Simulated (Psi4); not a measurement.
# InPH6 (SMILES [PH3+][InH3-]) at HSE06/def2-SVP (core potential), part 2 of 2

Psi4 1.11. The steps go on from the part before.

**3. The distorted shape: energy and forces at HSE06/def2-SVP (core potential)**

File input.dat:

```
memory 1.6 GB

molecule m {
  0 1
  P     -0.335995     0.867066    -1.216104
  In     1.079305     0.704566     1.173296
  H     -1.740195     0.727266    -1.211304
  H     -0.061595    -0.051234    -2.251604
  H     -0.269495     2.044966    -1.990304
  H      0.280605     2.045266     1.922396
  H      2.633405     0.945166     0.449396
  H      0.307400    -1.708800     1.741800
  units angstrom
  symmetry c1
  no_reorient
  no_com
}

set basis def2-SVP
set puream true
set e_convergence 1e-09
set d_convergence 1e-08
set scf_type pk
set dft_radial_points 99
set dft_spherical_points 590

e = gradient("hse06")
```

Started as:

```bash
$ psi4 -n 1 input.dat output.dat
```

output.dat:

```text
Psi4 1.11 release

gradient() will perform analytic gradient computation.

   => Loading Basis Set <=

    Name: DEF2-SVP
    Role: ORBITAL
    Keyword: BASIS

    !!!  WARNING: ECP capability is in beta. Please check occupations closely.  !!!

         ---------------------------------------------------------
                                   SCF
                              RKS Reference
                        1 Threads,   1525 MiB Core
         ---------------------------------------------------------

  ==> Geometry <==

    Molecular point group: c1
    Full point group: C1

    Geometry (in Angstrom), charge = 0, multiplicity = 1:

       Center              X                  Y                   Z               Mass
    ------------   -----------------  -----------------  -----------------  -----------------
         P           -0.335995000000     0.867066000000    -1.216104000000    30.973761998420
         IN           1.079305000000     0.704566000000     1.173296000000   114.903878776000
         H           -1.740195000000     0.727266000000    -1.211304000000     1.007825032230
         H           -0.061595000000    -0.051234000000    -2.251604000000     1.007825032230
         H           -0.269495000000     2.044966000000    -1.990304000000     1.007825032230
         H            0.280605000000     2.045266000000     1.922396000000     1.007825032230
         H            2.633405000000     0.945166000000     0.449396000000     1.007825032230
         H            0.307400000000    -1.708800000000     1.741800000000     1.007825032230

  Running in c1 symmetry.

  Rotational constants: A =      0.21375  B =      0.04320  C =      0.03700 [cm^-1]
  Rotational constants: A =   6408.18001  B =   1295.08436  C =   1109.34628 [MHz]
  Nuclear repulsion =  111.916001297551588

  Charge       = 0
  Multiplicity = 1
  Electrons    = 42
  Nalpha       = 21
  Nbeta        = 21

  ==> Algorithm <==

  SCF Algorithm Type is PK.
  DIIS enabled.
  MOM disabled.
  Fractional occupation disabled.
  Guess Type is SAD.
  Energy threshold   = 1.00e-09
  Density threshold  = 1.00e-08
  Integral threshold = 1.00e-12

  ==> Primary Basis <==

  Basis Set: DEF2-SVP
    Blend: DEF2-SVP
    Number of shells: 36
    Number of basis functions: 74
    Number of Cartesian functions: 77
    Spherical Harmonics?: true
    Max angular momentum: 2

  Core potential: DEF2-SVP
    Number of shells: 4
    Number of ECP primitives: 18
    Number of ECP core electrons: 28
    Max angular momentum: 3

  ==> DFT Potential <==

   => LibXC <=

    Version 7.1.2

   => Composite Functional: HSE06 <=

    HSE06 Hyb-GGA Exchange-Correlation Functional

    Deriv               =              1
    GGA                 =           TRUE
    Meta                =          FALSE

    Exchange Hybrid     =           TRUE
    MP2 Hybrid          =          FALSE

   => Exchange Functionals <=

    1.0000   short-range part of the PBE (default w=0 gives PBEh) [omega = 0.1100]
    -0.2500   short-range part of the PBE (default w=0 gives PBEh) [omega = 0.1100]

   => Exact (HF) Exchange <=

    -0.2500            HF,LR [omega = 0.1100]
    0.2500               HF

   => Correlation Functionals <=

    1.0000   Perdew, Burke & Ernzerhof

   => LibXC Density Thresholds  <==

    XC_HYB_GGA_XC_HSE06:  1.00E-15

   => Molecular Quadrature <=

    Radial Scheme          =       TREUTLER
    Pruning Scheme         =           NONE
    Nuclear Scheme         =       TREUTLER

    Blocking Scheme        =         OCTREE
    BS radius alpha        =              1
    Pruning alpha          =              1
    Radial Points          =             99
    Spherical Points       =            590
    Total Points           =         446503
    Total Blocks           =           3247
    Max Points             =            256
    Max Functions          =             73
    Weights Tolerance      =       1.00E-15

  ==> Integral Setup <==

  Using in-core PK algorithm.
   Calculation information:
      Number of atoms:                   8
      Number of AO shells:              36
      Number of primitives:             71
      Number of atomic orbitals:        77
      Number of basis functions:        74

      Integral cutoff                 1.00e-12
      Number of threads:                 1

  Performing in-core PK
  Using 11555100 doubles for integral storage.
  We computed 204345 shell quartets total.
  Whereas there are 222111 unique shell quartets.

  Computing range-separated integrals for PK
  We computed 204345 wK shell quartets total.
  Whereas there are 222111 wK unique shell quartets.

  ==> DiskJK: Disk-Based J/K Matrices <==

    J tasked:                  Yes
    K tasked:                  Yes
    wK tasked:                 Yes
    Omega:               1.100E-01
    Memory [MiB]:              413
    Schwarz Cutoff:          1E-12

  Cached 100.0% of DFT collocation blocks in 0.714 [GiB].

  Minimum eigenvalue in the overlap matrix is 1.3507280173E-02.
  Reciprocal condition number of the overlap matrix is 3.0771368736E-03.
    Using symmetric orthogonalization.

  ==> Pre-Iterations <==

  SCF Guess: Superposition of Atomic Densities via on-the-fly atomic UHF (no occupation information).

   -------------------------
    Irrep   Nso     Nmo
   -------------------------
     A         74      74
   -------------------------
    Total      74      74
   -------------------------

  ==> Iterations <==

                        Total Energy        Delta E     RMS |[F,P]|

   @RKS iter SAD:  -533.67272596576663   -5.33673e+02   0.00000e+00
   @RKS iter   1:  -534.67066246574257   -9.97936e-01   4.32373e-03 ADIIS/DIIS
   @RKS iter   2:  -534.67968231740622   -9.01985e-03   4.13483e-03 ADIIS/DIIS
   @RKS iter   3:  -534.73958185957190   -5.98995e-02   8.06475e-04 ADIIS/DIIS
   @RKS iter   4:  -534.74429774335931   -4.71588e-03   2.84914e-04 ADIIS/DIIS
   @RKS iter   5:  -534.74502262164174   -7.24878e-04   4.16810e-05 DIIS
   @RKS iter   6:  -534.74503338666909   -1.07650e-05   8.09787e-06 DIIS
   @RKS iter   7:  -534.74503365449675   -2.67828e-07   1.61802e-06 DIIS
   @RKS iter   8:  -534.74503367193961   -1.74429e-08   2.40152e-07 DIIS
   @RKS iter   9:  -534.74503367217119   -2.31580e-10   5.83590e-08 DIIS
   @RKS iter  10:  -534.74503367220348   -3.22871e-11   1.37861e-08 DIIS
   @RKS iter  11:  -534.74503367218858    1.48930e-11   1.13953e-09 DIIS
  Energy and wave function converged.

  ==> Post-Iterations <==

   Electrons on quadrature grid:
      Ntotal   =   41.9999996237 ; deviation = -3.763e-07

    Orbital Energies [Eh]
    ---------------------

    Doubly Occupied:

       1A    -77.248163     2A     -6.654418     3A     -4.793548
       4A     -4.793495     5A     -4.790275     6A     -4.692898
       7A     -3.091593     8A     -3.084747     9A     -3.083038
      10A     -0.763692    11A     -0.756694    12A     -0.756165
      13A     -0.754421    14A     -0.750755    15A     -0.699653
      16A     -0.436566    17A     -0.436070    18A     -0.421742
      19A     -0.313978    20A     -0.278562    21A     -0.215172

    Virtual:

      22A     -0.057500    23A     -0.030740    24A     -0.012866
      25A     -0.006238    26A      0.036690    27A      0.061015
      28A      0.063899    29A      0.152509    30A      0.162078
      31A      0.178310    32A      0.226330    33A      0.265011
      34A      0.268387    35A      0.339459    36A      0.348775
      37A      0.355647    38A      0.427874    39A      0.454175
      40A      0.459382    41A      0.486427    42A      0.490194
      43A      0.507130    44A      0.593960    45A      0.610396
      46A      0.629513    47A      0.646338    48A      0.688177
      49A      0.751529    50A      0.852419    51A      0.918678
      52A      0.920315    53A      1.330433    54A      1.416306
      55A      1.419010    56A      1.449820    57A      1.504506
      58A      1.518658    59A      1.533644    60A      1.562895
      61A      1.579361    62A      1.631362    63A      1.634028
      64A      1.668263    65A      1.721873    66A      1.817724
      67A      1.926297    68A      2.045617    69A      2.191891
      70A      2.192860    71A     16.032143    72A     16.238444
      73A     16.344489    74A     61.149057

    Final Occupation by Irrep:
              A
    DOCC [    21 ]
    NA   [    21 ]
    NB   [    21 ]

  @RKS Final Energy:  -534.74503367218858

   => Energetics <=

    Nuclear Repulsion Energy =            111.9160012975515883
    One-Electron Energy =               -1032.6166174248339757
    Two-Electron Energy =                 418.4021761750335031
    DFT Exchange-Correlation Energy =     -32.4465937199397345
    Empirical Dispersion Energy =           0.0000000000000000
    VV10 Nonlocal Energy =                  0.0000000000000000
    Total Energy =                       -534.7450336721885833

Computation Completed

Properties will be evaluated at   0.000000,   0.000000,   0.000000 [a0]

Properties computed using the SCF density matrix

 Multipole Moments:

 ------------------------------------------------------------------------------------
     Multipole            Electronic (a.u.)      Nuclear  (a.u.)        Total (a.u.)
 ------------------------------------------------------------------------------------

 L = 1.  Multiply by 2.5417464519 to convert [e a0] to [Debye]
 Dipole X            :        -36.0874444           35.4807513           -0.6066931
 Dipole Y            :        -59.2335834           60.1018059            0.8682224
 Dipole Z            :        -11.1803291            9.5583028           -1.6220264
 Magnitude           :                                                    1.9372290

 ------------------------------------------------------------------------------------

	total time  =         43 seconds =       0.72 minutes

         ------------------------------------------------------------
                                   SCF GRAD
         ------------------------------------------------------------

  ==> Geometry <==

    Molecular point group: c1
    Full point group: C1

    Geometry (in Angstrom), charge = 0, multiplicity = 1:

       Center              X                  Y                   Z               Mass
    ------------   -----------------  -----------------  -----------------  -----------------
         P           -0.335995000000     0.867066000000    -1.216104000000    30.973761998420
         IN           1.079305000000     0.704566000000     1.173296000000   114.903878776000
         H           -1.740195000000     0.727266000000    -1.211304000000     1.007825032230
         H           -0.061595000000    -0.051234000000    -2.251604000000     1.007825032230
         H           -0.269495000000     2.044966000000    -1.990304000000     1.007825032230
         H            0.280605000000     2.045266000000     1.922396000000     1.007825032230
         H            2.633405000000     0.945166000000     0.449396000000     1.007825032230
         H            0.307400000000    -1.708800000000     1.741800000000     1.007825032230

  Nuclear repulsion =  111.916001297551588

  ==> Basis Set <==

  Basis Set: DEF2-SVP
    Blend: DEF2-SVP
    Number of shells: 36
    Number of basis functions: 74
    Number of Cartesian functions: 77
    Spherical Harmonics?: true
    Max angular momentum: 2

  Core potential: DEF2-SVP
    Number of shells: 4
    Number of ECP primitives: 18
    Number of ECP core electrons: 28
    Max angular momentum: 3

  ==> DirectJKGrad: Integral-Direct SCF Gradients <==

    Gradient:                    1
    J tasked:                  Yes
    K tasked:                  Yes
    wK tasked:                 Yes
    Omega:               1.100E-01
    Integrals threads:           1
    Schwarz Cutoff:          1E-12

  ==> DFT Potential <==

   => LibXC <=

    Version 7.1.2

   => Composite Functional: HSE06 <=

    HSE06 Hyb-GGA Exchange-Correlation Functional

    Deriv               =              1
    GGA                 =           TRUE
    Meta                =          FALSE

    Exchange Hybrid     =           TRUE
    MP2 Hybrid          =          FALSE

   => Exchange Functionals <=

    1.0000   short-range part of the PBE (default w=0 gives PBEh) [omega = 0.1100]
    -0.2500   short-range part of the PBE (default w=0 gives PBEh) [omega = 0.1100]

   => Exact (HF) Exchange <=

    -0.2500            HF,LR [omega = 0.1100]
    0.2500               HF

   => Correlation Functionals <=

    1.0000   Perdew, Burke & Ernzerhof

   => LibXC Density Thresholds  <==

    XC_HYB_GGA_XC_HSE06:  1.00E-15

   => Molecular Quadrature <=

    Radial Scheme          =       TREUTLER
    Pruning Scheme         =           NONE
    Nuclear Scheme         =       TREUTLER

    Blocking Scheme        =         OCTREE
    BS radius alpha        =              1
    Pruning alpha          =              1
    Radial Points          =             99
    Spherical Points       =            590
    Total Points           =         446503
    Total Blocks           =           3247
    Max Points             =            256
    Max Functions          =             73
    Weights Tolerance      =       1.00E-15

  -Total Gradient:
     Atom            X                  Y                   Z
    ------   -----------------  -----------------  -----------------
       1       -0.000098898602     0.002247893520    -0.001921719855
       2        0.010646862038     0.033913908405    -0.008302502230
       3        0.003328192541     0.000396199282    -0.001044139422
       4       -0.001404636434     0.002634892287     0.001972337518
       5       -0.000645884449    -0.003881161971     0.001863235504
       6        0.003083578040     0.001740653729    -0.003052555126
       7       -0.002091740497     0.004166891991     0.000187577840
       8       -0.012830042915    -0.041241908210     0.010294711468

	total time  =          8 seconds =       0.13 minutes

    Psi4 run time: 0:00:50.67
```

Wall time 52 s (1 thread of Intel Xeon Platinum 8488C (Sapphire Rapids), shared host); peak memory 1.1 GiB.

**4. Summary of results**

What follows sums up all 2 parts.

At HSE06/def2-SVP (core potential):

| quantity | value |
| --- | --- |
| first shape: total energy | -534.80501 Eh |
| first shape: dipole moment | 4.03 D |
| first shape: HOMO energy | -7.11 eV |
| first shape: LUMO energy | -0.63 eV |
| first shape: HOMO–LUMO gap | 6.47 eV |
| distorted shape: total energy | -534.74503 Eh |
| distorted shape: dipole moment | 4.92 D |
| distorted shape: HOMO energy | -5.86 eV |
| distorted shape: LUMO energy | -1.56 eV |
| distorted shape: HOMO–LUMO gap | 4.29 eV |
| distorted shape: largest force on an atom | 2.283 eV/Å |
| energy change with the In2–H8 bond stretched from 1.731 to 2.597 Å | 1.632 eV |

With the In2–H8 bond stretched from 1.731 to 2.597 Å the energy rises by 1.63 eV (157 kJ/mol). The first shape isn't relaxed at this level, so the change isn't measured from a minimum.
